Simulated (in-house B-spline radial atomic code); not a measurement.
# Gd⁹⁺: binding energies from hole states

Aim: the cost of two holes at once in Gd⁹⁺, against the sum of the two single holes.

Program: in-house B-spline radial atomic code version 1. Level of theory: Dirac-Hartree-Fock, average of configuration, Fermi nucleus, basis-set limit. These are calculated values, not measurements, unless marked.

## Step 1: The system

- element: gadolinium (Z = 64)
- charge: +9
- electrons: 55
- configuration: [Kr] 4d10 4f5 5s2 5p2
- Hamiltonian: Dirac-Coulomb
- nucleus: Fermi, rms radius 5.157 fm

The outer shells:

[Kr] 4d10 4f5 5s2 5p2
```
[Kr] core
4d [↑↓][↑↓][↑↓][↑↓][↑↓]
4f [↑ ][↑ ][↑ ][↑ ][↑ ][  ][  ]
5s [↑↓]
5p [↑ ][↑ ][  ]
```

The boxes draw the filling by Hund's rule, which heavy ions in jj coupling don't follow; these runs average over all states of the configuration.

Settings, as recorded:

```ini
Z = 64
electrons = 55.0
configuration = [Kr] 4d10 4f5 5s2 5p2
hamiltonian = dirac
method = hf
spin_polarised = False
nucleus = fermi
rms_radius = 5.1569
mass_number = 158
atomic_mass = 157.9241112
speed_of_light = 137.035999084
```

This reference run was done before. Its total energy is -11252.481305 hartree, and its levels are (the highest eight at most):

```csv
orbital,occupation,energy (eV),<r> (bohr)
4p3/2,4,-447.68,0.5887
4d3/2,4,-317.68,0.6189
4d5/2,6,-311.52,0.6284
5s1/2,2,-182.49,1.212
4f5/2,2.14286,-163.55,0.7137
4f7/2,2.85714,-162.70,0.7189
5p1/2,0.666667,-159.40,1.290
5p3/2,1.33333,-152.83,1.341
```

Single holes known from earlier runs (ΔSCF): 2p1/2 8124.28 eV, 3p1/2 1865.93 eV, 3d3/2 1388.46 eV, 3d5/2 1357.44 eV, 4s 554.02 eV, 4p1/2 475.98 eV, 4p3/2 443.18 eV, 4f 159.92 eV, 5p 154.66 eV.

## Step 2: The 4p3/2 and 4p1/2 holes

In configurations, a minus sign after the shell means j = l − 1/2 and a plus sign j = l + 1/2; the count of electrons follows.

Changes to the settings of step 1:

```diff
@@ -1,4 +1,4 @@
 Z = 64
-electrons = 55.0
-configuration = [Kr] 4d10 4f5 5s2 5p2
+electrons = 53.0
+configuration = 1s2 2s2 2p6 3s2 3p6 3d10 4s2 4p-1 4p+3 4d10 4f5 5s2 5p2
 hamiltonian = dirac
```

The program writes no log. Results of the run, from its result record (rounded, main fields):

```text
{
  "status": "converged",
  "iterations": 10,
  "energy [hartree]": {"total": -11217.5473432, "kinetic": 12231.4026593, "nuclear": -27140.9077819, "coulomb": 3922.94982797, "exact_exchange": -230.992048582},
  "breit [hartree]": {"gaunt": 11.53147, "retardation": -1.209782, "frequency_dependence": -0.1566172},
  "qed [hartree]": {"self_energy": 8.124603, "uehling": -1.311417, "wichmann_kroll": 0.04141003},
  "recoil [hartree]": 0.02521956,
  "total_with_corrections [hartree]": -11200.5024565,
  "orbitals [hartree, bohr; first row names the columns]": [
    ["name", "occ", "eps", "<r>"],
    ["1s1/2", 2.0, -1866.1323, 0.021902],
    ["2s1/2", 2.0, -319.50665, 0.092641],
    ["2p1/2", 2.0, -303.08034, 0.077539],
    ["2p3/2", 4.0, -277.44346, 0.084329],
    ["3s1/2", 2.0, -79.100628, 0.24286],
    ["3p1/2", 2.0, -71.936614, 0.23325],
    ["3p3/2", 4.0, -66.590739, 0.24596],
    ["3d3/2", 4.0, -54.49556, 0.21802],
    ["3d5/2", 6.0, -53.347705, 0.22202],
    ["4s1/2", 2.0, -22.70462, 0.5445],
    ["4p1/2", 1.0, -20.098387, 0.55155],
    ["4p3/2", 3.0, -18.781303, 0.57977],
    ["4d3/2", 4.0, -13.868943, 0.60591],
    ["4d5/2", 6.0, -13.695346, 0.61384],
    ["4f5/2", 2.1429, -8.2500743, 0.66323],
    ["4f7/2", 2.8571, -8.233962, 0.66653],
    ["5s1/2", 2.0, -8.344875, 1.1541],
    ["5p1/2", 0.66667, -7.4241459, 1.2218],
    ["5p3/2", 1.3333, -7.146252, 1.2629]
  ],
  "sum_r [bohr^k]": {"-1": 424.0888, "1": 22.48047, "2": 16.67153},
  "energy_minus_base [hartree]": 34.9339618,
  "energy_minus_base_with_corrections [hartree]": 34.8837725
}
```

Run time: 1.4 s. Hardware: 1 thread, shared host.

energy_minus_base is the energy less that of the reference run.

## Step 3: The 3p1/2 and 3d3/2 holes

Changes to the settings of step 2:

```diff
@@ -2,3 +2,3 @@
 electrons = 53.0
-configuration = 1s2 2s2 2p6 3s2 3p6 3d10 4s2 4p-1 4p+3 4d10 4f5 5s2 5p2
+configuration = 1s2 2s2 2p6 3s2 3p-1 3p+4 3d-3 3d+6 4s2 4p6 4d10 4f5 5s2 5p2
 hamiltonian = dirac
```

Results of the run:

```text
{
  "status": "converged",
  "iterations": 10,
  "energy [hartree]": {"total": -11130.6227701, "kinetic": 12133.9961694, "nuclear": -26874.8868943, "coulomb": 3834.91341281, "exact_exchange": -224.645457992},
  "breit [hartree]": {"gaunt": 11.34325, "retardation": -1.193009, "frequency_dependence": -0.1597267},
  "qed [hartree]": {"self_energy": 8.134552, "uehling": -1.311944, "wichmann_kroll": 0.04142301},
  "recoil [hartree]": 0.02526468,
  "total_with_corrections [hartree]": -11113.7429629,
  "orbitals [hartree, bohr; first row names the columns]": [
    ["name", "occ", "eps", "<r>"],
    ["1s1/2", 2.0, -1870.2349, 0.021901],
    ["2s1/2", 2.0, -323.09898, 0.092535],
    ["2p1/2", 2.0, -306.52277, 0.077501],
    ["2p3/2", 4.0, -281.17506, 0.084216],
    ["3s1/2", 2.0, -80.887036, 0.241],
    ["3p1/2", 1.0, -74.08033, 0.23176],
    ["3p3/2", 4.0, -68.62654, 0.24309],
    ["3d3/2", 3.0, -56.64941, 0.21654],
    ["3d5/2", 6.0, -55.771541, 0.21868],
    ["4s1/2", 2.0, -23.40647, 0.53634],
    ["4p1/2", 2.0, -20.452951, 0.54586],
    ["4p3/2", 4.0, -19.216004, 0.57065],
    ["4d3/2", 4.0, -14.351198, 0.58963],
    ["4d5/2", 6.0, -14.146707, 0.59827],
    ["4f5/2", 2.1429, -8.5242099, 0.63712],
    ["4f7/2", 2.8571, -8.5369497, 0.63671],
    ["5s1/2", 2.0, -8.4227775, 1.1438],
    ["5p1/2", 0.66667, -7.5000853, 1.2056],
    ["5p3/2", 1.3333, -7.2242916, 1.2487]
  ],
  "sum_r [bohr^k]": {"-1": 419.9323, "1": 22.70442, "2": 16.61898},
  "energy_minus_base [hartree]": 121.858535,
  "energy_minus_base_with_corrections [hartree]": 121.643266
}
```

Run time: 1.7 s. Hardware: 1 thread, shared host.

## Step 4: The 4s and 4f holes

Changes to the settings of step 3:

```diff
@@ -2,3 +2,3 @@
 electrons = 53.0
-configuration = 1s2 2s2 2p6 3s2 3p-1 3p+4 3d-3 3d+6 4s2 4p6 4d10 4f5 5s2 5p2
+configuration = 1s2 2s2 2p6 3s2 3p6 3d10 4s1 4p6 4d10 4f4 5s2 5p2
 hamiltonian = dirac
```

Results of the run:

```text
{
  "status": "converged",
  "iterations": 10,
  "energy [hartree]": {"total": -11225.1184599, "kinetic": 12239.0155923, "nuclear": -27161.7451075, "coulomb": 3930.38213915, "exact_exchange": -232.771083912},
  "breit [hartree]": {"gaunt": 11.57591, "retardation": -1.217327, "frequency_dependence": -0.1580274},
  "qed [hartree]": {"self_energy": 8.103167, "uehling": -1.307854, "wichmann_kroll": 0.04130163},
  "recoil [hartree]": 0.02515549,
  "total_with_corrections [hartree]": -11208.0561332,
  "orbitals [hartree, bohr; first row names the columns]": [
    ["name", "occ", "eps", "<r>"],
    ["1s1/2", 2.0, -1865.6994, 0.021903],
    ["2s1/2", 2.0, -319.22536, 0.092672],
    ["2p1/2", 2.0, -302.81889, 0.077546],
    ["2p3/2", 4.0, -277.17446, 0.084344],
    ["3s1/2", 2.0, -78.96101, 0.24324],
    ["3p1/2", 2.0, -71.869345, 0.23303],
    ["3p3/2", 4.0, -66.497856, 0.24575],
    ["3d3/2", 4.0, -54.377153, 0.21815],
    ["3d5/2", 6.0, -53.222486, 0.22213],
    ["4s1/2", 1.0, -22.96158, 0.54756],
    ["4p1/2", 2.0, -19.88497, 0.55611],
    ["4p3/2", 4.0, -18.630701, 0.58189],
    ["4d3/2", 4.0, -13.902493, 0.60571],
    ["4d5/2", 6.0, -13.665635, 0.61456],
    ["4f5/2", 1.7143, -8.236119, 0.66416],
    ["4f7/2", 2.2857, -8.1995519, 0.66835],
    ["5s1/2", 2.0, -8.3196517, 1.1542],
    ["5p1/2", 0.66667, -7.4238744, 1.2175],
    ["5p3/2", 1.3333, -7.1393493, 1.2629]
  ],
  "sum_r [bohr^k]": {"-1": 424.4144, "1": 22.43023, "2": 16.58695},
  "energy_minus_base [hartree]": 27.3628451,
  "energy_minus_base_with_corrections [hartree]": 27.3300958
}
```

It took 1.4 s on 1 thread, shared host.

## Step 5: The 3d5/2 and 4s holes

Changes to the settings of step 4:

```diff
@@ -2,3 +2,3 @@
 electrons = 53.0
-configuration = 1s2 2s2 2p6 3s2 3p6 3d10 4s1 4p6 4d10 4f4 5s2 5p2
+configuration = 1s2 2s2 2p6 3s2 3p6 3d-4 3d+5 4s1 4p6 4d10 4f5 5s2 5p2
 hamiltonian = dirac
```

Results of the run:

```text
{
  "status": "converged",
  "iterations": 10,
  "energy [hartree]": {"total": -11180.8132275, "kinetic": 12196.3139818, "nuclear": -27026.6581847, "coulomb": 3877.34562295, "exact_exchange": -227.814647538},
  "breit [hartree]": {"gaunt": 11.52729, "retardation": -1.210826, "frequency_dependence": -0.1580983},
  "qed [hartree]": {"self_energy": 8.106281, "uehling": -1.308463, "wichmann_kroll": 0.04132094},
  "recoil [hartree]": 0.02517341,
  "total_with_corrections [hartree]": -11163.7905457,
  "orbitals [hartree, bohr; first row names the columns]": [
    ["name", "occ", "eps", "<r>"],
    ["1s1/2", 2.0, -1867.8642, 0.021903],
    ["2s1/2", 2.0, -321.30768, 0.092617],
    ["2p1/2", 2.0, -304.9949, 0.077512],
    ["2p3/2", 4.0, -279.23128, 0.084267],
    ["3s1/2", 2.0, -80.118027, 0.24212],
    ["3p1/2", 2.0, -73.156074, 0.23171],
    ["3p3/2", 4.0, -67.564648, 0.24439],
    ["3d3/2", 4.0, -55.822429, 0.21629],
    ["3d5/2", 5.0, -54.606757, 0.22202],
    ["4s1/2", 1.0, -23.265871, 0.54296],
    ["4p1/2", 2.0, -20.194157, 0.55051],
    ["4p3/2", 4.0, -18.898805, 0.57623],
    ["4d3/2", 4.0, -14.191887, 0.59674],
    ["4d5/2", 6.0, -13.924643, 0.60467],
    ["4f5/2", 2.1429, -8.4395604, 0.64622],
    ["4f7/2", 2.8571, -8.3746554, 0.65259],
    ["5s1/2", 2.0, -8.3739311, 1.1473],
    ["5p1/2", 0.66667, -7.4771983, 1.2091],
    ["5p3/2", 1.3333, -7.1876312, 1.2546]
  ],
  "sum_r [bohr^k]": {"-1": 422.3037, "1": 22.6083, "2": 16.6615},
  "energy_minus_base [hartree]": 71.6680775,
  "energy_minus_base_with_corrections [hartree]": 71.5956833
}
```

Run time: 1.4 s. Hardware: 1 thread, shared host.

## Step 6: The 2p1/2 and 5p holes

Changes to the settings of step 5:

```diff
@@ -2,3 +2,3 @@
 electrons = 53.0
-configuration = 1s2 2s2 2p6 3s2 3p6 3d-4 3d+5 4s1 4p6 4d10 4f5 5s2 5p2
+configuration = 1s2 2s2 2p-1 2p+4 3s2 3p6 3d10 4s2 4p6 4d10 4f5 5s2 5p1
 hamiltonian = dirac
```

Results of the run:

```text
{
  "status": "converged",
  "iterations": 10,
  "energy [hartree]": {"total": -10947.4197685, "kinetic": 11904.8730989, "nuclear": -26467.2994695, "coulomb": 3836.27854946, "exact_exchange": -221.271947386},
  "breit [hartree]": {"gaunt": 10.56299, "retardation": -1.104059, "frequency_dependence": -0.1575622},
  "qed [hartree]": {"self_energy": 8.1378, "uehling": -1.310537, "wichmann_kroll": 0.04136039},
  "recoil [hartree]": 0.0257555,
  "total_with_corrections [hartree]": -10931.2240249,
  "orbitals [hartree, bohr; first row names the columns]": [
    ["name", "occ", "eps", "<r>"],
    ["1s1/2", 2.0, -1875.7831, 0.021887],
    ["2s1/2", 2.0, -324.05093, 0.092211],
    ["2p1/2", 1.0, -309.6359, 0.077432],
    ["2p3/2", 4.0, -283.05953, 0.083726],
    ["3s1/2", 2.0, -80.258458, 0.24047],
    ["3p1/2", 2.0, -73.160972, 0.23],
    ["3p3/2", 4.0, -67.830341, 0.24248],
    ["3d3/2", 4.0, -55.82398, 0.21442],
    ["3d5/2", 6.0, -54.762886, 0.2179],
    ["4s1/2", 2.0, -22.838284, 0.54035],
    ["4p1/2", 2.0, -19.938209, 0.55103],
    ["4p3/2", 4.0, -18.69631, 0.57595],
    ["4d3/2", 4.0, -13.84844, 0.59945],
    ["4d5/2", 6.0, -13.632093, 0.60755],
    ["4f5/2", 2.1429, -7.9724456, 0.66622],
    ["4f7/2", 2.8571, -7.934454, 0.6708],
    ["5s1/2", 2.0, -8.1952161, 1.1596],
    ["5p1/2", 0.33333, -7.3469747, 1.2233],
    ["5p3/2", 0.66667, -7.0800142, 1.2678]
  ],
  "sum_r [bohr^k]": {"-1": 413.5637, "1": 22.16247, "2": 15.58881},
  "energy_minus_base [hartree]": 305.061537,
  "energy_minus_base_with_corrections [hartree]": 304.162204
}
```

Wall time 1.4 s (1 thread, shared host).

## Step 7: The 2p1/2 and 3d3/2 holes

Changes to the settings of step 6:

```diff
@@ -2,3 +2,3 @@
 electrons = 53.0
-configuration = 1s2 2s2 2p-1 2p+4 3s2 3p6 3d10 4s2 4p6 4d10 4f5 5s2 5p1
+configuration = 1s2 2s2 2p-1 2p+4 3s2 3p6 3d-3 3d+6 4s2 4p6 4d10 4f5 5s2 5p2
 hamiltonian = dirac
```

Results of the run:

```text
{
  "status": "converged",
  "iterations": 10,
  "energy [hartree]": {"total": -10899.6107075, "kinetic": 11856.971784, "nuclear": -26303.9688948, "coulomb": 3763.13416801, "exact_exchange": -215.74776471},
  "breit [hartree]": {"gaunt": 10.51578, "retardation": -1.103821, "frequency_dependence": -0.1587628},
  "qed [hartree]": {"self_energy": 8.146117, "uehling": -1.311369, "wichmann_kroll": 0.04138681},
  "recoil [hartree]": 0.02565999,
  "total_with_corrections [hartree]": -10883.4557208,
  "orbitals [hartree, bohr; first row names the columns]": [
    ["name", "occ", "eps", "<r>"],
    ["1s1/2", 2.0, -1878.4116, 0.021887],
    ["2s1/2", 2.0, -326.62558, 0.092158],
    ["2p1/2", 1.0, -312.1427, 0.077353],
    ["2p3/2", 4.0, -285.70038, 0.083675],
    ["3s1/2", 2.0, -81.901985, 0.23934],
    ["3p1/2", 2.0, -74.671599, 0.22883],
    ["3p3/2", 4.0, -69.507761, 0.24101],
    ["3d3/2", 3.0, -57.703983, 0.21429],
    ["3d5/2", 6.0, -56.678912, 0.216],
    ["4s1/2", 2.0, -23.526485, 0.53394],
    ["4p1/2", 2.0, -20.607403, 0.54338],
    ["4p3/2", 4.0, -19.338218, 0.56747],
    ["4d3/2", 4.0, -14.436458, 0.5861],
    ["4d5/2", 6.0, -14.24587, 0.59418],
    ["4f5/2", 2.1429, -8.4869173, 0.63727],
    ["4f7/2", 2.8571, -8.4781674, 0.63862],
    ["5s1/2", 2.0, -8.4496478, 1.1403],
    ["5p1/2", 0.66667, -7.5321903, 1.2004],
    ["5p3/2", 1.3333, -7.2524761, 1.2438]
  ],
  "sum_r [bohr^k]": {"-1": 411.0117, "1": 22.7428, "2": 16.53569},
  "energy_minus_base [hartree]": 352.870598,
  "energy_minus_base_with_corrections [hartree]": 351.930508
}
```

It took 1.5 s on 1 thread, shared host.

## Step 8: Binding energies

| two holes | ΔSCF (eV) | less the two single holes (eV) |
| --- | --- | --- |
| 4p3/2 and 4p1/2 | 950.60 | 31.44 |
| 3p1/2 and 3d3/2 | 3315.94 | 61.55 |
| 4s and 4f | 744.58 | 30.63 |
| 3d5/2 and 4s | 1950.19 | 38.72 |
| 2p1/2 and 5p | 8301.15 | 22.21 |
| 2p1/2 and 3d3/2 | 9602.10 | 89.36 |

Two holes cost more than the sum of each, because the second electron leaves a more charged ion. The excess runs from 22.2 eV (2p1/2 and 5p) to 89.4 eV (2p1/2 and 3d3/2); it tends to be largest where both holes are compact. Two partly filled shells share a symmetry and can mix in the average, which may lower the energy, in these hole states: 4p3/2 and 4p1/2; 3p1/2 and 3d3/2; 2p1/2 and 5p; 2p1/2 and 3d3/2; 2p1/2; 3p1/2; 4p1/2; 4p3/2. Values are for the free ion, measured from the vacuum level.
